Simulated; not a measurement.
# KLi (Lithium Potassium): BCCD(T)/STO-3G

Aim: the electronic atomisation energy of KLi (Lithium Potassium) at BCCD(T)/STO-3G, from 3 runs. 

The results are computed with an electronic-structure code.

30 further runs of the same task are left out: 30 set aside as unsound or not needed.

## 1. The molecule

KLi: 2 atoms, total charge 0, spin state singlet. SMILES: `[Li][K]`. The bond length is the measured one.

Bond lengths: Li1–K2 3.270 Å.

## 2. The energy at BCCD(T)/STO-3G

The input, job.yaml:

```yaml
basis:
  gaussian: {orbitals: STO-3G}
crystal:
  periodic: [false, false, false]
  atoms:
    - {symbol: Li, position_ang: [0.000000, 0.000000, 0.000000]}
    - {symbol: K, position_ang: [0.000000, 0.000000, 3.270000]}
correlation: {method: bccd_t, frozen_orbitals: {K: 5, Li: 0}}
accuracy: high
scf: {omitted_lower_state_checks: [cluster_reference, increment]}
```

Launch:

```
$ dft run job.yaml --threads 1 --pin off --max-ram 2610MiB --events-out events.jsonl --progress --plain --runs-dir runs
```

The program printed:

```text
Warning: RAYON_NUM_THREADS=1 ignored (pool sized by the plan → 1); use --threads N
Functional definition: HF
  name "HF"
  exchange = exact_x
  correlation = 0
these checks for a lower state are left out or cut short: cluster_reference, increment
357 factors; integrals over basis functions are off by at most 3.4e-9 eV
mean field evaluation 1: about -16338.2071 eV, gradient 4.1e0 eV
mean field evaluation 2: about -16338.2109 eV, gradient 4.2e0 eV
mean field evaluation 4: about -16338.3799 eV, gradient 3.6e-1 eV
mean field evaluation 8: about -16338.3815 eV, gradient 3.6e-4 eV
mean field -16338.38152346 eV, -600.4244464343 hartree, gradient 7.3e-8 eV, S^2 0.000000; 0 other end points of the search recorded, 0 dependent functions left out; unrestricted orbitals would lower it
5 core orbitals not correlated: weight in the atoms' cores, before any rotation towards them, 1.000 or more for the frozen orbitals, at most 0.000 for the correlated occupied ones
reference -16338.38152346 eV, -600.4244464343 hartree; 6, 6 occupied and 7, 7 virtual orbitals, 357 factors
second order -0.81096747 eV of doubles, -0.00000000 eV of singles
cycle   1  -1.00757261 eV  change   -2.0e-1 eV  update   7.6e-2
cycle   2  -1.15763042 eV  change   -1.5e-1 eV  update   4.0e-2
cycle   3  -1.16954453 eV  change   -1.2e-2 eV  update   1.3e-2
cycle   4  -1.17469849 eV  change   -5.2e-3 eV  update   6.0e-3
cycle   5  -1.17576659 eV  change   -1.1e-3 eV  update   1.8e-3
cycle   6  -1.17539579 eV  change    3.7e-4 eV  update   5.0e-4
cycle   7  -1.17537713 eV  change    1.9e-5 eV  update   1.8e-4
cycle   8  -1.17542820 eV  change   -5.1e-5 eV  update   6.5e-5
cycle   9  -1.17540244 eV  change    2.6e-5 eV  update   2.2e-5
cycle  10  -1.17539735 eV  change    5.1e-6 eV  update   8.0e-6
cycle  11  -1.17539669 eV  change    6.6e-7 eV  update   3.0e-6
cycle  12  -1.17539789 eV  change   -1.2e-6 eV  update   7.4e-7
cycle  13  -1.17539802 eV  change   -1.2e-7 eV  update   1.9e-7
cycle  14  -1.17539793 eV  change    8.7e-8 eV  update   8.1e-8
cycle  15  -1.17539784 eV  change    9.1e-8 eV  update   4.4e-8
cycle  16  -1.17539786 eV  change   -2.5e-8 eV  update   5.6e-8
cycle  17  -1.17539732 eV  change    5.5e-7 eV  update   3.4e-7
cycle  18  -1.17539706 eV  change    2.5e-7 eV  update   1.8e-7
cycle  19  -1.17539699 eV  change    7.1e-8 eV  update   7.8e-8
cycle  20  -1.17539695 eV  change    4.3e-8 eV  update   5.4e-8
cycle  21  -1.17539690 eV  change    5.5e-8 eV  update   3.4e-8
cycle  22  -1.17539689 eV  change    3.7e-9 eV  update   1.4e-8
cycle  23  -1.17539692 eV  change   -2.5e-8 eV  update   1.6e-8
cycle  24  -1.17539692 eV  change   -5.2e-9 eV  update   3.6e-9
cycle  25  -1.17539692 eV  change   -1.2e-9 eV  update  6.7e-10
perturbative correction -0.02175674 eV, -0.0007995456 hartree
Total energy: -16339.57867713 eV, -600.4684410202 hartree
Checks for a lower state left out: cluster_reference, increment
```

Wall time 0.26 s (1 thread of Arm Neoverse V1, shared host).

## 3. The K atom

The input, input.yaml:

```yaml
crystal:
  periodic: [false, false, false]
  atoms:
    - symbol: K
      position_ang: [0.000000, 0.000000, 0.000000]
basis:
  gaussian:
    orbitals: STO-3G
accuracy: high
magnetization:
  spin_polarized: true
  initial_magnetization: 1
total_charge: 0
correlation:
  method: bccd_t
  frozen_orbitals: {K: 5}
scf:
  omitted_lower_state_checks: [cluster_reference, increment]
```

Run the same way, it converges to -593.09274 Eh (log not shown).

## 4. The Li atom

The input, in.yaml:

```yaml
crystal:
  periodic: [false, false, false]
  atoms:
    - {symbol: Li, position_ang: [0.000000, 0.000000, 0.000000]}
basis:
  gaussian:
    orbitals: STO-3G
magnetization:
  spin_polarized: true
  initial_magnetization: 1
correlation:
  method: bccd_t
  frozen_orbitals: {Li: 0}
accuracy: high
scf:
  omitted_lower_state_checks: [cluster_reference, increment]
```

Run the same way, it converges to -7.31584 Eh (log not shown).

## 5. Outcome

At BCCD(T)/STO-3G, 5 core orbitals frozen:

| quantity | value |
| --- | --- |
| molecule: total energy | -600.46844 Eh |
| molecule: correlation energy (5 core orbitals frozen) | -44.0 mEh |
| molecule: (T) correction | -0.80 mEh |
| K atom: total energy | -593.09274 Eh |
| K atom: correlation energy (5 core orbitals frozen) | -15.0 mEh |
| K atom: (T) correction | -0.51 mEh |
| K atom: ⟨S²⟩ of the reference determinant | 0.751 |
| Li atom: total energy | -7.31584 Eh |
| Li atom: correlation energy | -0.3 mEh |
| Li atom: (T) correction | 0.00 mEh |
| Li atom: ⟨S²⟩ of the reference determinant | 0.750 |
| electronic atomisation energy | 1.629 eV |

In words: Taking the molecule apart into free atoms costs 1.63 eV (157 kJ/mol), before zero-point energy and without spin-orbit coupling. In a minimal basis such a difference can be off by several eV, whatever the method. The restricted solution (molecule) is unstable to spin breaking: an unrestricted one lies lower. The triples (molecule) make up 1.8 % of the correlation energy. The triples (K atom) make up 3.4 % of the correlation energy. The triples (Li atom) make up 0.0 % of the correlation energy.
